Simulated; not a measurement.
# NbTlO2: one candidate of a structure search

Where does this trial cell of NbTlO2 go when cell and atoms are let free?

Method: DFT PBE, scalar-relativistic, plane waves, PAW.

1 further run of the same task is left out (set aside as unsound or not needed).

### Step 1. The structure to begin with

The structure is tetragonal, space group P4mm (No. 99). Conventional cell: a = 3.548 Å, b = 3.548 Å, c = 6.525 Å, α = 90.00°, β = 90.00°, γ = 90.00°. Nb (site symmetry 4mm) has 4 Tl at 2.87 Å as nearest neighbours. Tl (site symmetry 4mm) is surrounded by 1 O at 1.58 Å. O (site symmetry 4mm) has 1 O at 1.18 Å and 1 Tl at 1.58 Å as nearest neighbours. O (site symmetry 4mm) is surrounded by 1 O at 1.18 Å.

As a file:

```
CELL_PARAMETERS angstrom
3.54846 0.00000 0.00000
0.00000 3.54846 0.00000
0.00000 0.00000 6.52474
ATOMIC_POSITIONS crystal
Nb 0.00000 0.00000 0.14600
Tl 0.50000 0.50000 0.93122
O 0.50000 0.50000 0.68831
O 0.50000 0.50000 0.50768
```

A structure generator made this guess: random cell by space group and Wyckoff sites (P4mm, No. 99). Lengths come from tabulated atomic sizes and are only a guess.

### Step 2. Probe: one point on a coarse mesh

File input.yaml:

```yaml
crystal:
  lattice:
    - [3.54845998, 0.0, 0.0]
    - [0.0, 3.54845998, 0.0]
    - [0.0, 0.0, 6.52473518]
  atoms:
    - { symbol: Nb, position: [0.0, 0.0, 0.1460014] }
    - { symbol: Tl, position: [0.5, 0.5, 0.93122234] }
    - { symbol: O, position: [0.5, 0.5, 0.68830519] }
    - { symbol: O, position: [0.5, 0.5, 0.50768346] }
basis:
  ecutwfc: 420
kpoints:
  mp_grid: { grid: [6, 6, 4] }
hamiltonian:
  xc: pbe
scf:
  occupations: { method: gaussian, width: 0.1 }
  lower_state_search: "off"
output:
  forces: true
  stress: true
  eigenvalues: true
```

Run with:

```bash
> dft run input.yaml --threads 1 --pin off --max-ram 2560MiB --backend cpu --events-out ev --progress --plain --runs-dir out
```

The log of the run (excerpt; [...] marks lines left out):

```text
Warning: RAYON_NUM_THREADS=1 ignored (pool sized by the plan → 1); use --threads N
[...]
Pseudopotentials: kind: paw
Pseudopotential: Nb, paw, valence charge 13, recommended cutoff 420 eV (normal), Nb.paw
Pseudopotential: Tl, paw, valence charge 13, recommended cutoff 420 eV (normal), Tl.paw
Pseudopotential: O, paw, valence charge 6, recommended cutoff 420 eV (normal), O.paw
Functional definition: PBE
[...]
Crystal: 4 atoms, lattice volume = 82.157 Å³
Basis set: ecut = 420 eV, 1593 PW (Γ), exchange–correlation on 48×48×90 points (8 copies of the dense FFT grid, shifted against one another)
Bands: 23, of which v1, the nominal top of the filled ones, is band 19 counted from 1 (18 counted from 0)
Symmetry: 8 space group operations
[...]
SCF converged after 10 iterations
Free energy (F): -17116.820885 eV
[...]
E sigma→0 (E₀):  -17116.807075 eV
Entropy (-TS):   -0.027620 eV (-6.905 meV/atom)
Fermi energy:    8.161075 eV
[...]
--- Forces (eV/Å), atoms counted from 1 ---
  atom   1  Nb    -0.00000000     0.00000000     2.36062678
  atom   2  Tl     0.00000000     0.00000000    25.94910409
  atom   3  O     -0.00000000     0.00000000   -16.64888045
  atom   4  O      0.00000000     0.00000000   -11.66096168
[...]
--- Stress (GPa, compression-positive) ---
       -4.036651       0.000000      -0.000000
        0.000000      -4.036651       0.000000
       -0.000000       0.000000     108.127503
  P = ⅓ Tr σ = 33.3514 GPa (333.514 kbar)
--- Band table (eV; the first three rows and the last of 30) ---
[... band rows left out ...]
[...]
```

It took 11 s on 1 thread of Arm Neoverse N1, shared host; peak memory 0.36 GiB.

From the probe: pressure 33.4 GPa, largest force 25.95 eV/Å, gap on this mesh none (metal). A cheap, loose relaxation comes first.

[end of part 1 of 3]
